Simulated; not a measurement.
# GaAs2: a trial structure relaxed, part 3 of 4

Aim: relax GaAs2 from this start, Fe2P type (P-62m, No. 189), and see where it ends.

DFT PBE, scalar-relativistic, plane waves, PAW. Earlier steps stand in the parts before.

## Step 5: Relaxing cell and atoms

The input, input.yaml:

```yaml
crystal:
  lattice:
    - [7.8375953369, 0.0, 0.0]
    - [-3.9187976684, 6.7875566663, 0.0]
    - [0.0, 0.0, 3.6267819069]
  atoms:
    - { symbol: Ga, position: [0.3333333333, 0.6666666667, 0.0] }
    - { symbol: Ga, position: [0.6666666667, 0.3333333333, 0.0] }
    - { symbol: Ga, position: [0.0, 0.0, 0.5] }
    - { symbol: As, position: [0.2908303483, 0.0, 0.0] }
    - { symbol: As, position: [0.7091696517, 0.7091696517, 0.0] }
    - { symbol: As, position: [0.0, 0.2908303483, 0.0] }
    - { symbol: As, position: [0.5248878834, 0.0, 0.5] }
    - { symbol: As, position: [0.4751121166, 0.4751121166, 0.5] }
    - { symbol: As, position: [0.0, 0.5248878834, 0.5] }
basis:
  ecutwfc: 420
kpoints:
  mp_grid: { grid: [6, 6, 10] }
hamiltonian:
  xc: pbe
scf:
  occupations: { method: gaussian, width: 0.1 }
output:
  forces: true
  stress: true
  eigenvalues: true
  write_density: true
  write_potential: true
  elf: true
  volumetric_format: npy
relax:
  adjacent_minimum: "off"
  f_tol: 0.01
  max_steps: 80
  cell: { stress_tol: 0.05 }
```

On the command line:

```sh
dft run input.yaml --threads 1 --pin off --max-ram 2560MiB --backend cpu --events-out ev --progress --plain --runs-dir out
```

The program printed:

```text
Warning: RAYON_NUM_THREADS=1 ignored (pool sized by the plan → 1); use --threads N
Engine: dft, x86_64-unknown-linux-gnu
Pseudopotentials: kind: paw
Pseudopotential: Ga, paw, valence charge 13, recommended cutoff 420 eV (normal), Ga.paw
Pseudopotential: As, paw, valence charge 15, recommended cutoff 420 eV (normal), As.paw
Functional definition: PBE
  parameter kappa = 0.804
  parameter beta = 0.06672455060314922
  exchange = pbe_x(kappa = kappa, mu = beta*pi^2/3)
  correlation = pbe_c(beta = beta)
Crystal: 9 atoms, lattice volume = 192.938 Å³
Basis set: ecut = 420 eV, 3751 PW (Γ), exchange–correlation on 108×108×50 points (8 copies of the dense FFT grid, shifted against one another)
Bands: 78, of which v1, the nominal top of the filled ones, is band 65 counted from 1 (64 counted from 0)
Symmetry: 12 space group operations
Space group: P-62m (ITA 189), of the structure as read, at distance tolerance 5.8e-5 Å
k-points: 42 of 360 (time reversal used)
Non-local potential: Ga, projectors of the file, l = 0: 2, l = 1: 2, l = 2: 3, l = 3: 1
Non-local potential: As, projectors of the file, l = 0: 2, l = 1: 2, l = 2: 3, l = 3: 1
PAW form: soft (Blöchl's): semilocal exchange-correlation on the pseudo side does not see the compensation charge
PAW one-centre angular grid: Ga, 590 points (default); XC on 64 Gauss nodes
PAW one-centre angular grid: As, 590 points (default); XC on 64 Gauss nodes
Initial density: superposition of atomic densities (neutral atoms: chi_scale 0, normalization atom), corrected by the library's trained network
Initial wavefunctions: pseudopotential atomic-orbital guess
Functional: x = pbe(κ = 0.804, μ = 0.2195149727645171), c = pbe(β = 0.06672455060314922)
SCF iter   1: F=—  HF=-40483.846751 eV  |F-HF|=—  |Δ(HF+E_count)|=         —  Δρ=2.20e-3  dr2=1.30e-2  ethr=1.77e-3  ⟨swp⟩=5.4  Hψ=11339  notcnv=0  defer=5
preconditioner: auto → Kerker (q_TF=auto, 2.551 Å⁻¹)  [metal: Δε(μ)=0.012 eV  Ē_g=12.693 eV  σ=0.100 eV  W_gap=0.07  n_scr=68 (ndim 8)  ℏωp=22.2 eV  f_vac=0.000  D(μ)=3.08/eV (n_scr^D=12)]
SCF iter   2: F=—  HF=-40483.844148 eV  |F-HF|=—  |Δ(HF+E_count)|=   2.60e-3  Δρ=1.35e-3  dr2=5.39e-3  ethr=1.01e-5  ⟨swp⟩=1.0  Hψ=3780  notcnv=0  defer=18
SCF iter   3: F=—  HF=-40483.844601 eV  |F-HF|=—  |Δ(HF+E_count)|=   4.53e-4  Δρ=6.16e-4  dr2=6.83e-4  ethr=4.17e-6  ⟨swp⟩=2.0  Hψ=4489  notcnv=0  defer=18
SCF iter   4: F=—  HF=-40483.843991 eV  |F-HF|=—  |Δ(HF+E_count)|=   6.10e-4  Δρ=2.14e-4  dr2=1.17e-4  ethr=5.29e-7  ⟨swp⟩=2.0  Hψ=5733  notcnv=0  defer=18
SCF iter   5: F=—  HF=-40483.843992 eV  |F-HF|=—  |Δ(HF+E_count)|=   1.09e-6  Δρ=8.35e-5  dr2=1.84e-5  ethr=9.04e-8  ⟨swp⟩=2.0  Hψ=5749  notcnv=0  defer=18
SCF iter   6: F=—  HF=-40483.843998 eV  |F-HF|=—  |Δ(HF+E_count)|=   5.63e-6  Δρ=5.16e-5  dr2=4.33e-6  ethr=1.42e-8  ⟨swp⟩=2.0  Hψ=5750  notcnv=0  defer=18
SCF iter   7: F=—  HF=-40483.843996 eV  |F-HF|=—  |Δ(HF+E_count)|=   1.61e-6  Δρ=2.18e-5  dr2=7.31e-7  ethr=3.36e-9  ⟨swp⟩=2.0  Hψ=5577  notcnv=0  defer=18
SCF iter   8: F=—  HF=-40483.843996 eV  |F-HF|=—  |Δ(HF+E_count)|=   2.59e-7  Δρ=7.52e-6  dr2=1.02e-7  ethr=5.66e-10  ⟨swp⟩=2.0  Hψ=4490  notcnv=0  defer=18
SCF iter   9: F=-40483.843996 eV  HF=-40483.843996 eV  |F-HF|=5.84e-9  |Δ(HF+E_count)|=   1.40e-7  Δρ=3.21e-6  dr2=1.76e-8  ethr=7.75e-11  ⟨swp⟩=11.4  Hψ=22061  notcnv=0
SCF 1 converged in 9 iterations: F = -40483.843996 eV  dr2 = 1.76e-8
  Residual-converged pass: ⟨swp⟩=1.0  Hψ=3444  notcnv=0  max |occ|·‖R‖ = 7.0e-9 eV (tolerance 1.0e-8 eV)  dr2=1.76e-8  dr2_onsite=8.02e-9  max |Δocc| = 2.1e-11
relax step   1: F+E_penalty+E_count = -40483.84399635 eV  Δ(F+E_penalty+E_count) = +0.000e0 eV  max|allowed force component| = 8.837e-2 eV/Å  Δτ_max = 0.0000 Å  P = +0.210 GPa  Ω = 192.938 Å³  (9 SCF iters, dr2 threshold 1.00e-7 eV, accepted)
Crystal: 9 atoms, lattice volume = 192.729 Å³
Initial density: handed on by an earlier stage of this run
Initial wavefunctions: those handed on with the density
iter 1 solved again at ethr=3.02e-6 eV; its pass at ethr=3.10e-3 eV (dr2=3.89e-3 eV) is discarded
SCF iter   1: F=—  HF=-40483.853593 eV  |F-HF|=—  |Δ(HF+E_count)|=         —  Δρ=2.04e-3  dr2=3.92e-3  ethr=3.02e-6  ⟨swp⟩=2.0  Hψ=14377  notcnv=0
preconditioner: auto → Kerker (q_TF=auto, 2.552 Å⁻¹)  [metal: Δε(μ)=0.020 eV  Ē_g=12.678 eV  σ=0.100 eV  W_gap=0.11  n_scr=68 (ndim 8)  ℏωp=22.2 eV  f_vac=0.000  D(μ)=3.12/eV (n_scr^D=12)]
SCF iter   2: F=—  HF=-40483.853454 eV  |F-HF|=—  |Δ(HF+E_count)|=   1.39e-4  Δρ=1.20e-3  dr2=1.47e-3  ethr=3.02e-6  ⟨swp⟩=1.0  Hψ=3276  notcnv=0
SCF iter   3: F=—  HF=-40483.853428 eV  |F-HF|=—  |Δ(HF+E_count)|=   2.57e-5  Δρ=1.52e-4  dr2=4.67e-5  ethr=1.14e-6  ⟨swp⟩=3.0  Hψ=6109  notcnv=0
SCF iter   4: F=—  HF=-40483.853399 eV  |F-HF|=—  |Δ(HF+E_count)|=   2.87e-5  Δρ=8.31e-5  dr2=1.96e-5  ethr=3.62e-8  ⟨swp⟩=2.0  Hψ=5340  notcnv=0
SCF iter   5: F=—  HF=-40483.853399 eV  |F-HF|=—  |Δ(HF+E_count)|=   6.66e-7  Δρ=3.64e-5  dr2=5.19e-6  ethr=1.52e-8  ⟨swp⟩=2.0  Hψ=4147  notcnv=0
SCF iter   6: F=—  HF=-40483.853399 eV  |F-HF|=—  |Δ(HF+E_count)|=   2.54e-8  Δρ=1.49e-5  dr2=8.44e-7  ethr=4.02e-9  ⟨swp⟩=2.0  Hψ=5981  notcnv=0
SCF iter   7: F=-40483.853398 eV  HF=-40483.853398 eV  |F-HF|=6.61e-9  |Δ(HF+E_count)|=   4.28e-8  Δρ=4.96e-6  dr2=7.27e-8  ethr=3.78e-10  ⟨swp⟩=8.2  Hψ=20261  notcnv=0
SCF 2 converged in 7 iterations: F = -40483.853398 eV  dr2 = 7.27e-8
  Residual-converged pass: ⟨swp⟩=1.0  Hψ=3444  notcnv=0  max |occ|·‖R‖ = 7.1e-9 eV (tolerance 1.0e-8 eV)  dr2=7.27e-8  dr2_onsite=2.36e-9  max |Δocc| = 4.7e-11
relax step   2: F+E_penalty+E_count = -40483.85339848 eV  Δ(F+E_penalty+E_count) = -9.402e-3 eV  max|allowed force component| = 6.506e-2 eV/Å  Δτ_max = 0.0522 Å  P = -0.031 GPa  Ω = 192.729 Å³  energy of the carried Pulay correction = +4.054e-5 eV  (7 SCF iters, dr2 threshold 4.88e-7 eV, accepted)
Crystal: 9 atoms, lattice volume = 192.163 Å³
Basis set: ecut = 420 eV, 3727 PW (Γ), exchange–correlation on 108×108×50 points (8 copies of the dense FFT grid, shifted against one another)
iter 1 solved again at ethr=8.27e-6 eV; its pass at ethr=3.10e-3 eV (dr2=1.07e-2 eV) is discarded
SCF iter   1: F=—  HF=-40483.858784 eV  |F-HF|=—  |Δ(HF+E_count)|=         —  Δρ=3.32e-3  dr2=1.05e-2  ethr=8.27e-6  ⟨swp⟩=2.5  Hψ=14157  notcnv=0
preconditioner: auto → Kerker (q_TF=auto, 2.553 Å⁻¹)  [metal: Δε(μ)=0.034 eV  Ē_g=12.682 eV  σ=0.100 eV  W_gap=0.19  n_scr=68 (ndim 8)  ℏωp=22.3 eV  f_vac=0.000  D(μ)=3.21/eV (n_scr^D=14)]
SCF iter   2: F=—  HF=-40483.858422 eV  |F-HF|=—  |Δ(HF+E_count)|=   3.62e-4  Δρ=1.97e-3  dr2=4.07e-3  ethr=8.14e-6  ⟨swp⟩=1.0  Hψ=3276  notcnv=0
SCF iter   3: F=—  HF=-40483.858360 eV  |F-HF|=—  |Δ(HF+E_count)|=   6.17e-5  Δρ=2.14e-4  dr2=1.25e-4  ethr=3.15e-6  ⟨swp⟩=2.5  Hψ=5136  notcnv=0
SCF iter   4: F=—  HF=-40483.858368 eV  |F-HF|=—  |Δ(HF+E_count)|=   7.78e-6  Δρ=1.46e-4  dr2=6.04e-5  ethr=9.69e-8  ⟨swp⟩=2.0  Hψ=4697  notcnv=0
SCF iter   5: F=—  HF=-40483.858348 eV  |F-HF|=—  |Δ(HF+E_count)|=   2.03e-5  Δρ=4.16e-5  dr2=6.34e-6  ethr=4.68e-8  ⟨swp⟩=2.0  Hψ=4704  notcnv=0
SCF iter   6: F=—  HF=-40483.858349 eV  |F-HF|=—  |Δ(HF+E_count)|=   1.45e-6  Δρ=1.51e-5  dr2=5.28e-7  ethr=4.91e-9  ⟨swp⟩=2.4  Hψ=4772  notcnv=0
SCF iter   7: F=-40483.858349 eV  HF=-40483.858349 eV  |F-HF|=1.83e-7  |Δ(HF+E_count)|=   1.30e-7  Δρ=5.65e-6  dr2=1.04e-7  ethr=2.05e-10  ⟨swp⟩=8.6  Hψ=22374  notcnv=0
SCF 3 converged in 7 iterations: F = -40483.858349 eV  dr2 = 1.04e-7
  Residual-converged pass: ⟨swp⟩=1.0  Hψ=3444  notcnv=0  max |occ|·‖R‖ = 7.1e-9 eV (tolerance 1.0e-8 eV)  dr2=1.04e-7  dr2_onsite=1.95e-7  max |Δocc| = 2.6e-11
relax step   3: F+E_penalty+E_count = -40483.85834903 eV  Δ(F+E_penalty+E_count) = -4.951e-3 eV  max|allowed force component| = 4.768e-2 eV/Å  Δτ_max = 0.0731 Å  P = +0.103 GPa  Ω = 192.163 Å³  energy of the carried Pulay correction = +1.506e-4 eV  (7 SCF iters, dr2 threshold 2.65e-7 eV, accepted)
[... 10 lines left out ...]
relax step   4: F+E_penalty+E_count = -40483.85931129 eV  Δ(F+E_penalty+E_count) = -9.623e-4 eV  max|allowed force component| = 2.940e-4 eV/Å  Δτ_max = 0.0205 Å  P = -0.044 GPa  Ω = 192.559 Å³  energy of the carried Pulay correction = +7.357e-5 eV  (6 SCF iters, dr2 threshold 1.42e-7 eV, accepted)
Initial wavefunctions: pseudopotential atomic-orbital guess (no wavefunctions were taken with the density)
iter 1 solved again at ethr=6.83e-8 eV; its pass at ethr=3.10e-3 eV (dr2=8.81e-5 eV) is discarded
SCF iter   1: F=—  HF=-40483.859239 eV  |F-HF|=—  |Δ(HF+E_count)|=         —  Δρ=6.32e-6  dr2=8.59e-8  ethr=6.83e-8  ⟨swp⟩=2.2  Hψ=18057  notcnv=0
preconditioner: auto → Kerker (q_TF=auto, 2.552 Å⁻¹)  [metal: Δε(μ)=0.036 eV  Ē_g=12.675 eV  σ=0.100 eV  W_gap=0.20  n_scr=68 (ndim 8)  ℏωp=22.2 eV  f_vac=0.000  D(μ)=3.14/eV (n_scr^D=12)]
SCF iter   2: F=—  HF=-40483.859227 eV  |F-HF|=—  |Δ(HF+E_count)|=   1.17e-5  Δρ=3.99e-6  dr2=4.11e-8  ethr=6.66e-11  ⟨swp⟩=2.0  Hψ=5989  notcnv=0
SCF iter   3: F=—  HF=-40483.859227 eV  |F-HF|=—  |Δ(HF+E_count)|=   7.41e-9  Δρ=2.43e-6  dr2=2.06e-8  ethr=3.19e-11  ⟨swp⟩=2.0  Hψ=3548  notcnv=0
SCF iter   4: F=—  HF=-40483.859227 eV  |F-HF|=—  |Δ(HF+E_count)|=   5.53e-9  Δρ=8.55e-7  dr2=2.29e-9  ethr=1.60e-11  ⟨swp⟩=2.0  Hψ=4521  notcnv=0
SCF iter   5: F=—  HF=-40483.859227 eV  |F-HF|=—  |Δ(HF+E_count)|=  4.51e-10  Δρ=5.15e-7  dr2=5.94e-10  ethr=1.77e-12  ⟨swp⟩=2.0  Hψ=5979  notcnv=0
SCF iter   6: F=-40483.859227 eV  HF=-40483.859227 eV  |F-HF|=7.28e-12  |Δ(HF+E_count)|=    0.00e0  Δρ=1.09e-7  dr2=3.24e-11  ethr=1.00e-12  ⟨swp⟩=4.1  Hψ=15903  notcnv=0
SCF 5 converged in 6 iterations: F = -40483.859227 eV  dr2 = 3.24e-11
relax step   5: F+E_penalty+E_count = -40483.85922747 eV  Δ(F+E_penalty+E_count) = +8.382e-5 eV  max|allowed force component| = 3.266e-4 eV/Å  Δτ_max = 0.0000 Å  P = -0.044 GPa  Ω = 192.559 Å³  stress off target by 4.86e-2 GPa  SCF on the basis re-selected at this cell (its energy is not comparable with the rows above)  (6 SCF iters)
basis re-selected at this cell: Δ(F+E_penalty+E_count) = +8.382e-5 eV, ΔP = +0.000 GPa vs the last step (what re-selecting the basis moved, of the pressure what is left beyond the Pulay correction that the steps carried, after the strain that the cell walked since its last selection, with what the two solves' SCF thresholds leave and, on support functions, any second-order correction that the steps lacked; it is no measure of the basis error at this ecutwfc). This SCF's stress stands 4.86e-2 GPa from its target on what of the cell is left free (relax.cell.stress_tol is 5.00e-2 GPa) and its largest allowed force component is 3.27e-4 eV/Å (relax.f_tol is 1.00e-2 eV/Å): within both
SCF converged after 6 iterations
Free energy (F): -40483.859227 eV
Harris-Foulkes:  -40483.859227 eV  (|F-HF|=7.28e-12)
Internal energy: -40483.843533 eV  (E = F + TS)
E sigma→0 (E₀):  -40483.851380 eV
Entropy (-TS):   -0.015695 eV (-1.744 meV/atom)
Fermi energy:    9.697949 eV
--- Per-component energies (eV) ---
  E_band       = -1571.948727
  E_kinetic    = 954.706784
  E_local      = -15943.316435  (includes V_loc(G=0)·N_el)
  E_nonlocal   = -2756.313738
  E_hartree    = 8320.631381
  E_xc         = -680.893816
  E_vxc        = -646.164434  (∫ρ·V_xc dr)
  E_paw        = -16965.756997  (= ΣΔE_a)
  E_vpaw       = 177.876910  (= ΣTr[D̂ρ^β])
  E_aug_tail   = -0.000317  (compensation charges beyond the density's cutoff)
  E_ewald      = -13412.900395
  E_smearing   = -0.015695  (= −TS)
  E_closure    = 0.000000  (closes the sum)
  Σ components = -40483.859227   (vs F -40483.859227, Δ=0.00e0)
--- Forces (eV/Å), atoms counted from 1 ---
  atom   1  Ga     0.00000000     0.00000000     0.00000000
  atom   2  Ga    -0.00000000     0.00000000     0.00000000
  atom   3  Ga     0.00000000    -0.00000000     0.00000000
  atom   4  As     0.00032658    -0.00000000     0.00000000
  atom   5  As    -0.00016329    -0.00028283    -0.00000000
  atom   6  As    -0.00016329     0.00028283    -0.00000000
  atom   7  As     0.00013469    -0.00000000    -0.00000000
  atom   8  As    -0.00006734    -0.00011664     0.00000000
  atom   9  As    -0.00006734     0.00011664     0.00000000
  max |Σ_I F_I| component: 3.78e-17 eV/Å
--- Stress (GPa, compression-positive) ---
       -0.048575       0.000000      -0.000000
        0.000000      -0.048575      -0.000000
       -0.000000      -0.000000      -0.035210
  P = ⅓ Tr σ = -0.0441 GPa (-0.441 kbar)
--- Band table (eV; the first three rows and the last of 42) ---
  k-point 0: bands = ["-26.3250", "-26.3246", "-26.3246", "-26.3023", "-26.3019", "-26.3019", "-26.2916", "-26.2916", "-26.2914", "-26.2859", "-26.2858", "-26.2858", "-26.2789", "-26.2786", "-26.2786", "-26.2159", "-26.2159", "-26.2159", "-26.1932", "-26.1932", "-26.1927", "-26.1710", "-26.1710", "-26.1710", "-26.1479", "-26.1479", "-26.1467", "-26.1386", "-26.1376", "-26.1376", "-5.2609", "-5.2609", "-5.2390", "-5.2198", "-5.2198", "-5.2163", "-5.2107", "-5.1933", "-5.1933", "-5.1880", "-5.1880", "-5.1848", "-5.1848", "-5.1816", "-5.1816", "-4.2449", "-3.0668", "-3.0668", "0.2036", "0.2036", "0.5048", "1.4429", "3.9149", "6.1265", "6.1265", "6.3987", "7.1277", "7.9421", "7.9421", "8.2519", "8.2519", "8.2586", "8.2586", "9.0072", "10.5727", "10.5727", "10.7130", "11.8655", "11.9652", "11.9652", "12.1089", "12.5326", "12.7931", "12.7931", "13.1295", "14.6461", "15.3127", "15.3127"]
  k-point 1: bands = ["-26.3238", "-26.3233", "-26.3233", "-26.3016", "-26.3011", "-26.3011", "-26.2916", "-26.2916", "-26.2914", "-26.2859", "-26.2858", "-26.2858", "-26.2790", "-26.2787", "-26.2787", "-26.2162", "-26.2161", "-26.2161", "-26.1949", "-26.1949", "-26.1943", "-26.1711", "-26.1710", "-26.1710", "-26.1478", "-26.1478", "-26.1467", "-26.1382", "-26.1372", "-26.1372", "-5.2591", "-5.2591", "-5.2344", "-5.2194", "-5.2194", "-5.2115", "-5.2059", "-5.1949", "-5.1949", "-5.1906", "-5.1906", "-5.1870", "-5.1870", "-5.1845", "-5.1845", "-4.1389", "-2.9668", "-2.9668", "0.2382", "0.2382", "0.5318", "1.5534", "3.7140", "6.0153", "6.0821", "6.0821", "7.1624", "7.1624", "7.3939", "8.2333", "8.2333", "8.5105", "8.5105", "9.0418", "10.2641", "10.5722", "10.5722", "11.0309", "11.4883", "11.9917", "11.9917", "12.8888", "13.2678", "13.2678", "14.2512", "14.6639", "15.5165", "15.5165"]
  k-point 2: bands = ["-26.3201", "-26.3196", "-26.3196", "-26.2997", "-26.2993", "-26.2993", "-26.2918", "-26.2918", "-26.2915", "-26.2861", "-26.2858", "-26.2858", "-26.2792", "-26.2791", "-26.2791", "-26.2168", "-26.2167", "-26.2167", "-26.1993", "-26.1993", "-26.1985", "-26.1714", "-26.1712", "-26.1712", "-26.1476", "-26.1476", "-26.1466", "-26.1372", "-26.1362", "-26.1362", "-5.2546", "-5.2546", "-5.2227", "-5.2191", "-5.2191", "-5.2037", "-5.2037", "-5.1991", "-5.1945", "-5.1945", "-5.1932", "-5.1928", "-5.1928", "-5.1886", "-5.1886", "-3.8227", "-2.6710", "-2.6710", "0.2964", "0.2964", "0.5105", "1.8830", "3.1745", "5.4343", "5.4343", "5.8058", "6.8385", "6.8385", "7.4807", "7.8334", "7.8334", "8.6996", "8.6996", "8.7231", "8.7604", "10.3063", "10.3063", "10.6781", "11.4042", "12.5188", "12.5188", "12.5824", "13.8577", "13.8577", "14.5114", "15.1618", "15.1618", "15.2711"]
  k-point 41: bands = ["-26.3041", "-26.3038", "-26.3038", "-26.3002", "-26.3002", "-26.3000", "-26.2922", "-26.2922", "-26.2918", "-26.2858", "-26.2858", "-26.2857", "-26.2802", "-26.2800", "-26.2800", "-26.2187", "-26.2187", "-26.2186", "-26.2112", "-26.2104", "-26.2104", "-26.1719", "-26.1719", "-26.1716", "-26.1472", "-26.1469", "-26.1469", "-26.1345", "-26.1345", "-26.1340", "-5.2425", "-5.2352", "-5.2318", "-5.2318", "-5.2271", "-5.2271", "-5.2110", "-5.2110", "-5.2107", "-5.2045", "-5.1876", "-5.1876", "-5.1742", "-5.1742", "-5.1600", "-1.3917", "-1.3917", "-1.2701", "-1.1436", "-1.1436", "-0.6667", "3.6818", "3.8174", "3.8174", "4.4088", "5.8312", "5.8312", "6.5484", "6.5484", "6.8296", "6.8296", "7.2616", "7.4930", "8.9133", "9.0272", "9.2905", "9.2905", "9.7424", "9.7424", "12.3635", "12.3635", "13.6994", "14.2567", "14.3208", "14.3664", "14.3664", "15.0319", "15.0319"]
--- Relaxed structure (4 steps of the walk, 4 accepted, 1 SCFs on fresh bases) ---
  F+E_penalty+E_count = -40483.85922747 eV   max|allowed force component| = 3.266e-4 eV/Å   (the final SCF, on the basis selected at the relaxed cell)
  cell:  # Å, volume = 192.5589 Å³
    - [7.845633394622518, -2.8897027984594367e-11, -4.326035712137054e-19]
    - [-3.9228166972862333, 6.7945178285370895, 2.1630178560546816e-19]
    - [-2.0018369633805748e-19, -2.4981956380846598e-33, 3.612243796042308]
  atoms:
    - { symbol: Ga, position: [0.3333333333333333, 0.6666666666666667, 1.2811348846949617e-33] }
    - { symbol: Ga, position: [0.6666666666666667, 0.3333333333333333, 0.0] }
    - { symbol: Ga, position: [-1.7771854745885606e-19, 2.839711878087654e-19, 0.4999999999999999] }
    - { symbol: As, position: [0.30110835111160683, 1.291774860859277e-18, 4.109879680043223e-19] }
    - { symbol: As, position: [0.6988916488883932, 0.6988916488883931, -2.054939840034719e-19] }
    - { symbol: As, position: [-2.7755575615628914e-17, 0.30110835111160683, -2.0549398400085042e-19] }
    - { symbol: As, position: [0.5382663630296436, 1.7114503621056668e-18, 0.4999999999999999] }
    - { symbol: As, position: [0.46173363697035635, 0.46173363697035635, 0.4999999999999999] }
    - { symbol: As, position: [5.552390888167746e-17, 0.5382663630296437, 0.4999999999999999] }
```

Wall time 3.1 min (1 thread of Intel Xeon 6975P-C (Granite Rapids), shared host); peak memory 0.77 GiB.

The steps of the relaxation:

| step | energy from step 1 (eV/cell) | largest force component (eV/Å) | pressure (GPa) | volume (Å³) |
| --- | --- | --- | --- | --- |
| 1 | 0.0000 | 0.0884 | 0.21 | 192.94 |
| 2 | -0.0094 | 0.0651 | -0.03 | 192.73 |
| 3 | -0.0144 | 0.0477 | 0.10 | 192.16 |
| 4 | -0.0153 | 0.0003 | -0.04 | 192.56 |
| 5 | -0.0152 | 0.0003 | -0.04 | 192.56 |

Step 1 is the start. Step 5 repeats the geometry before it on a plane-wave basis chosen anew for that cell, so its energy need not be comparable with the rows above.

|  | before | after | change |
| --- | --- | --- | --- |
| a (Å) | 7.838 | 7.846 | +0.1 % |
| b (Å) | 7.838 | 7.846 | +0.1 % |
| c (Å) | 3.627 | 3.612 | -0.4 % |
| volume (Å³/atom) | 21.44 | 21.40 | -0.2 % |
| shortest distance (Å) | 2.579 | 2.593 | +0.5 % |
| space group (0.01 Å) | P-62m | P-62m | same |

The run keeps the 12 symmetry operations of the start, so it could not have lowered the symmetry.

Density in a lattice plane of the grid's cell (edges 7.85 and 7.85 Å, at 0.000 of the third edge), which holds Ga and As.

Ten even steps from '0' (0.03 e/Å³) to '9' (40.07 e/Å³):
```
000000231000000000000000
000000000000000000000000
000000000000000000000000
000000000000000000000000
000000000000000013200000
000000015400000057200000
000000059200000132000000
000000010000000000000000
000000000000000000000000
000000000000000000000000
000000000000000000000000
000000000000000001000000
231000000000000295000000
830000000000000451000004
200000000000000000000013
000000000000000000000000
000000000000000000000000
000000000000000000000000
000000023100000000000000
000000275000000000000000
```
Columns run along the first of these edges and rows up along the second, over one cell in 24 and 20 even steps from the bottom left corner. Atoms in the plane (fractional): Ga at (0.33, 0.67), Ga at (0.67, 0.33), As at (0.30, 0.00), As at (0.70, 0.70), As at (0.00, 0.30).

ELF in the same plane.

Ten even steps from '0' (0.01) to '9' (0.71):
```
114898435753110001122211
115999887632111125676421
015899986433322489999741
013677653333446999999951
001234432123468974489941
001133310013478635499720
001233202034577424898410
001233201334467778974110
112333333332356777643111
234554443211234554443211
567776421111123343333323
778986310001133310233456
336996200001333020234676
648983000013431001347873
489941001234432123468974
998410136776533334469999
963112699987543322368999
321137998887422111246775
111379953576311000011221
112699453564210000000111
```
Columns run along the first of these edges and rows up along the second, over one cell in 24 and 20 even steps from the bottom left corner. Atoms in the plane (fractional): Ga at (0.33, 0.67), Ga at (0.67, 0.33), As at (0.30, 0.00), As at (0.70, 0.70), As at (0.00, 0.30).

Both are smooth fields of the valence electrons: close to the nuclei they are not physical.

Outside the cores ELF peaks at 0.74 beside As, off the lines to its neighbours, 0.9 Å from As; 0.65 on the As–As line, 1.2 Å from As.

[end of part 3 of 4]
